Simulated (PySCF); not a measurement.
# TiH4 (SMILES [H][Ti]([H])([H])[H]): levels of theory compared

We compute a comparison of 3 runs (HF-D3(0)/Stuttgart-RSC, QCISD/def2-SVP, DF-CCSD(T)/6-31++G**) of TiH4. The job is set up through a Python script.

Program for the calculation: PySCF 2.14.0.

6 further runs of the same task are left out: 6 set aside as unsound or not needed.

**1. The molecule**

The species is TiH4 (5 atoms), meant as a singlet with charge 0. SMILES: `[H][Ti]([H])([H])[H]`. The shape comes from GFN2-xTB, which is rough for such elements, and wasn't checked as a minimum.

Bond lengths: Ti1–H2 1.731 Å, Ti1–H3 1.731 Å, Ti1–H4 1.731 Å, Ti1–H5 1.731 Å. Angles: H2–Ti1–H3 109.4°, H2–Ti1–H4 109.4°, H2–Ti1–H5 109.5°, H3–Ti1–H4 109.5°, H3–Ti1–H5 109.5°, H4–Ti1–H5 109.4°.

**2. The energy at HF-D3(0)/Stuttgart-RSC (density fitting with def2-universal-jkfit, core potential) (run 1)**

Input file job.py:

```python
from pyscf import gto

mol = gto.M(
    atom='''
Ti    -0.000010    -0.000210    -0.000150
H      0.010960    -0.016820     1.730970
H      1.628940     0.010440    -0.586290
H     -0.824250     1.416520    -0.557510
H     -0.815640    -1.409940    -0.587010
''',
    verbose=4,
    basis={'default': 'stuttgart-rsc', 'H': '6-31g*'},
    spin=0,
    ecp={'Ti': 'stuttgart-rsc'},
    max_memory=1860,
)

mf = mol.RHF()
mf = mf.density_fit(auxbasis='def2-universal-jkfit')
mf.max_cycle = 100
mf.disp = 'd3zero'
mf.kernel()

e_final = mf.e_tot
print('E = %.10f Eh' % e_final)
```

Run with:

```
$ OMP_NUM_THREADS=1 python job.py
```

What it wrote:

```text
PySCF version 2.14.0

[INPUT] num. atoms = 5
[INPUT] num. electrons = 16
[INPUT] charge = 0
[INPUT] spin (= nelec alpha-beta = 2S) = 0
[INPUT] symmetry False subgroup None
[INPUT] Mole.unit = angstrom
[INPUT] Symbol           X                Y                Z      unit          X                Y                Z       unit  Magmom
[INPUT]  1 Ti    -0.000010000000  -0.000210000000  -0.000150000000 AA   -0.000018897261  -0.000396842486  -0.000283458919 Bohr   0.0
[INPUT]  2 H      0.010960000000  -0.016820000000   1.730970000000 AA    0.020711398325  -0.031785193415   3.271059229838 Bohr   0.0
[INPUT]  3 H      1.628940000000   0.010440000000  -0.586290000000 AA    3.078250473349   0.019728740740  -1.107927529571 Bohr   0.0
[INPUT]  4 H     -0.824250000000   1.416520000000  -0.557510000000 AA   -1.557606758173   2.676834849969  -1.053541211706 Bohr   0.0
[INPUT]  5 H     -0.815640000000  -1.409940000000  -0.587010000000 AA   -1.541336216240  -2.664400452069  -1.109288132381 Bohr   0.0

nuclear repulsion = 15.7951365104168
number of shells = 23
number of NR pGTOs = 82
number of NR cGTOs = 51
basis = {'default': 'stuttgart-rsc', 'H': '6-31g*'}
ecp = {'Ti': 'stuttgart-rsc'}

******** <class 'pyscf.df.df_jk.DFRHF'> ********
method = DFRHF
initial guess = minao
damping factor = 0
level_shift factor = 0
DIIS = <class 'pyscf.scf.diis.CDIIS'>
diis_start_cycle = 1
diis_space = 8
diis_damp = 0
SCF conv_tol = 1e-09
SCF conv_tol_grad = None
SCF max_cycles = 100
direct_scf = False
Set gradient conv threshold to 3.16228e-05
Initial guess from minao.
******** <class 'pyscf.df.df.DF'> ********
auxbasis = def2-universal-jkfit
Calc dispersion correction with DFTD3.
Parameters: xc=hf, version=d3zero, atm=False
init E= -46.2879620210268
  HOMO = -0.375139261744453  LUMO = -0.144821400928231  gap/eV = 6.26727
cycle= 1 E= -59.8394301294471  delta_E= -13.6  |g|= 1.06  |ddm|=  2.8
  HOMO = -0.507299158429484  LUMO = -0.095384989898296  gap/eV = 11.20876
cycle= 2 E= -59.8697490913713  delta_E= -0.0303  |g|= 0.473  |ddm|= 0.774
  HOMO = -0.434010420276248  LUMO = 0.021137413001715  gap/eV = 12.38520
cycle= 3 E= -59.9049406096324  delta_E= -0.0352  |g|= 0.206  |ddm|= 0.552
  HOMO = -0.457316395077411  LUMO = 0.011622397304983  gap/eV = 12.76047
cycle= 4 E= -59.9131932681074  delta_E= -0.00825  |g|= 0.00898  |ddm|= 0.162
  HOMO = -0.457426598252912  LUMO = 0.0130739079631611  gap/eV = 12.80297
cycle= 5 E= -59.9132283888932  delta_E= -3.51e-05  |g|= 0.00189  |ddm|= 0.019
  HOMO = -0.457151380067847  LUMO = 0.0131501061398456  gap/eV = 12.79756
cycle= 6 E= -59.9132292662949  delta_E= -8.77e-07  |g|= 0.000178  |ddm|= 0.00266
  HOMO = -0.457162962677675  LUMO = 0.0131735030997137  gap/eV = 12.79851
cycle= 7 E= -59.9132292781144  delta_E= -1.18e-08  |g|= 4.99e-05  |ddm|= 0.00035
  HOMO = -0.457159195954193  LUMO = 0.0131811445419734  gap/eV = 12.79861
cycle= 8 E= -59.9132292788069  delta_E= -6.93e-10  |g|= 5.15e-06  |ddm|= 0.000104
  HOMO = -0.45715896833817  LUMO = 0.0131813683946632  gap/eV = 12.79861
Extra cycle  E= -59.9132292788235  delta_E= -1.66e-11  |g|= 1.75e-06  |ddm|= 1.84e-05
converged SCF energy = -59.9132292788235
E = -59.9132292788 Eh
```

Run time: 0.72 s. Hardware: 1 thread of Arm Neoverse V2, shared host; peak memory 0.13 GiB.

**3. A single-point energy at QCISD/def2-SVP (run 2)**

Input file run.py:

```python
# TiH4
from pyscf import gto, scf, cc

mol = gto.M(
    atom='''
Ti    -0.000010    -0.000210    -0.000150
H      0.010960    -0.016820     1.730970
H      1.628940     0.010440    -0.586290
H     -0.824250     1.416520    -0.557510
H     -0.815640    -1.409940    -0.587010
''',
    max_memory=1860,
    spin=0,
    charge=0,
    basis='def2-svp',
    verbose=4,
)

mf = scf.RHF(mol)
mf.max_cycle = 100
mf = mf.newton()
mf.kernel()

mycc = cc.QCISD(mf, frozen=5)
mycc.kernel()
e_tot = mycc.e_tot
print('E(%s) = %.9f' % ('QCISD', e_tot))
dip = mf.dip_moment()
pop, q = mf.mulliken_pop()
```

Run with:

```
$ OMP_NUM_THREADS=1 python run.py
```

What it wrote:

```text
PySCF version 2.14.0

[INPUT] num. atoms = 5
[INPUT] num. electrons = 26
[INPUT] charge = 0
[INPUT] spin (= nelec alpha-beta = 2S) = 0
[INPUT] symmetry False subgroup None
[INPUT] Mole.unit = angstrom
[INPUT] Symbol           X                Y                Z      unit          X                Y                Z       unit  Magmom
[INPUT]  1 Ti    -0.000010000000  -0.000210000000  -0.000150000000 AA   -0.000018897261  -0.000396842486  -0.000283458919 Bohr   0.0
[INPUT]  2 H      0.010960000000  -0.016820000000   1.730970000000 AA    0.020711398325  -0.031785193415   3.271059229838 Bohr   0.0
[INPUT]  3 H      1.628940000000   0.010440000000  -0.586290000000 AA    3.078250473349   0.019728740740  -1.107927529571 Bohr   0.0
[INPUT]  4 H     -0.824250000000   1.416520000000  -0.557510000000 AA   -1.557606758173   2.676834849969  -1.053541211706 Bohr   0.0
[INPUT]  5 H     -0.815640000000  -1.409940000000  -0.587010000000 AA   -1.541336216240  -2.664400452069  -1.109288132381 Bohr   0.0

[... 50 lines left out ...]
converged SCF energy = -850.472644263021
[... 11 lines left out ...]
Init t2, MP2 energy = -850.780140511011  E_corr(MP2) -0.30749624799081
[... 13 lines left out ...]
QCISD converged
[... 2 lines left out ...]
Dipole moment(X, Y, Z, Debye): -0.00011, -0.00138, -0.00100
[... 18 lines left out ...]
pop of  0 Ti 3dxz         0.12196
pop of  0 Ti 3dx2-y2      0.23789
pop of  0 Ti 4dxy         0.17652
pop of  0 Ti 4dyz         0.08603
pop of  0 Ti 4dz^2        0.26238
pop of  0 Ti 4dxz         0.08889
pop of  0 Ti 4dx2-y2      0.17339
pop of  0 Ti 4f-3         0.00000
pop of  0 Ti 4f-2         0.00208
pop of  0 Ti 4f-1         0.00044
pop of  0 Ti 4f+0         0.00591
pop of  0 Ti 4f+1         0.00041
pop of  0 Ti 4f+2         0.00211
pop of  0 Ti 4f+3         0.00524
pop of  1 H 1s            0.70648
pop of  1 H 2s            0.46101
pop of  1 H 2px           0.00005
pop of  1 H 2py           0.00005
pop of  1 H 2pz           0.00789
pop of  2 H 1s            0.70650
pop of  2 H 2s            0.46106
pop of  2 H 2px           0.00700
pop of  2 H 2py           0.00005
pop of  2 H 2pz           0.00095
pop of  3 H 1s            0.70649
pop of  3 H 2s            0.46102
pop of  3 H 2px           0.00183
pop of  3 H 2py           0.00530
pop of  3 H 2pz           0.00086
pop of  4 H 1s            0.70653
pop of  4 H 2s            0.46109
pop of  4 H 2px           0.00179
pop of  4 H 2py           0.00525
pop of  4 H 2pz           0.00095
 ** Mulliken atomic charges  **
charge of    0Ti =      0.70213
charge of    1H =     -0.17548
charge of    2H =     -0.17555
charge of    3H =     -0.17549
charge of    4H =     -0.17561
```

Wall time 1.9 s (1 thread of Arm Neoverse V2, shared host); peak memory 0.15 GiB.

**4. The energy at DF-CCSD(T)/6-31++G(d,p) (density fitting, spherical functions) (run 3)**

Input file input.py:

```python
from pyscf import gto, cc

molecule = gto.M(
    atom=[
    ('Ti', (-0.000010, -0.000210, -0.000150)),
    ('H', (0.010960, -0.016820, 1.730970)),
    ('H', (1.628940, 0.010440, -0.586290)),
    ('H', (-0.824250, 1.416520, -0.557510)),
    ('H', (-0.815640, -1.409940, -0.587010)),
],
    verbose=4,
    max_memory=1860,
    charge=0,
    basis='6-31++g**',
)

mf = molecule.RHF()
mf = mf.density_fit()
mf.max_cycle = 100
mf.kernel()
if not mf.converged:
    mf = mf.newton().run(mf.mo_coeff, mf.mo_occ)

mycc = cc.CCSD(mf).density_fit()
mycc.kernel()
e_t = mycc.ccsd_t()
e_final = mycc.e_tot + e_t
print('E = %.10f Eh' % e_final)
```

Run with:

```
$ OMP_NUM_THREADS=1 python input.py
```

What it wrote:

```text
PySCF version 2.14.0

[INPUT] num. atoms = 5
[INPUT] num. electrons = 26
[INPUT] charge = 0
[INPUT] spin (= nelec alpha-beta = 2S) = 0
[INPUT] symmetry False subgroup None
[INPUT] Mole.unit = angstrom
[INPUT] Symbol           X                Y                Z      unit          X                Y                Z       unit  Magmom
[INPUT]  1 Ti    -0.000010000000  -0.000210000000  -0.000150000000 AA   -0.000018897261  -0.000396842486  -0.000283458919 Bohr   0.0
[INPUT]  2 H      0.010960000000  -0.016820000000   1.730970000000 AA    0.020711398325  -0.031785193415   3.271059229838 Bohr   0.0
[INPUT]  3 H      1.628940000000   0.010440000000  -0.586290000000 AA    3.078250473349   0.019728740740  -1.107927529571 Bohr   0.0
[INPUT]  4 H     -0.824250000000   1.416520000000  -0.557510000000 AA   -1.557606758173   2.676834849969  -1.053541211706 Bohr   0.0
[INPUT]  5 H     -0.815640000000  -1.409940000000  -0.587010000000 AA   -1.541336216240  -2.664400452069  -1.109288132381 Bohr   0.0

[... 36 lines left out ...]
WARN: Even tempered Gaussians are generated as DF auxbasis for  Ti
[... 22 lines left out ...]
converged SCF energy = -850.519396718734
[... 11 lines left out ...]
Init t2, MP2 energy = -850.847130517398  E_corr(MP2) -0.327733798663674
[... 12 lines left out ...]
RCCSD converged
[... 2 lines left out ...]
E = -850.8964396333 Eh
```

Run time: 12 s. Hardware: 1 thread of Arm Neoverse V2, shared host; peak memory 0.22 GiB.

**5. All runs side by side**

| run | level | light atom basis | core potential | energy (Eh) | dipole moment (D) of the reference | HOMO energy (eV) | LUMO energy (eV) | wall time |
| --- | --- | --- | --- | --- | --- | --- | --- | --- |
| 1 | HF-D3(0)/Stuttgart-RSC (density fitting with def2-universal-jkfit, core potential) | 6-31g* | stuttgart-rsc | -59.913229 | 0.00 | -12.44 | 0.36 | 0.72 s |
| 2 | QCISD/def2-SVP | – | – | -850.819640 | 0.00 | -12.33 | 1.18 | 1.9 s |
| 3 | DF-CCSD(T)/6-31++G** (density fitting, spherical functions) | – | – | -850.896440 | 0.00 | -12.40 | 0.48 | 12 s |

**6. What came out**

```
                                    quantity          value
                         run 3: total energy  -850.89644 Eh
 run 3: dipole moment (Hartree–Fock density)         0.00 D
  run 3: HOMO energy (Hartree–Fock orbitals)      -12.40 eV
  run 3: LUMO energy (Hartree–Fock orbitals)        0.48 eV
run 3: HOMO–LUMO gap (Hartree–Fock orbitals)       12.88 eV
                   run 3: correlation energy     -377.0 mEh
                       run 3: (T) correction     -17.39 mEh
                        run 3: T1 diagnostic          0.022
```

What this shows: Some runs of one species differ in core potentials or relativity; totals across that change don't compare. All runs together took 15 s, the longest 12 s.
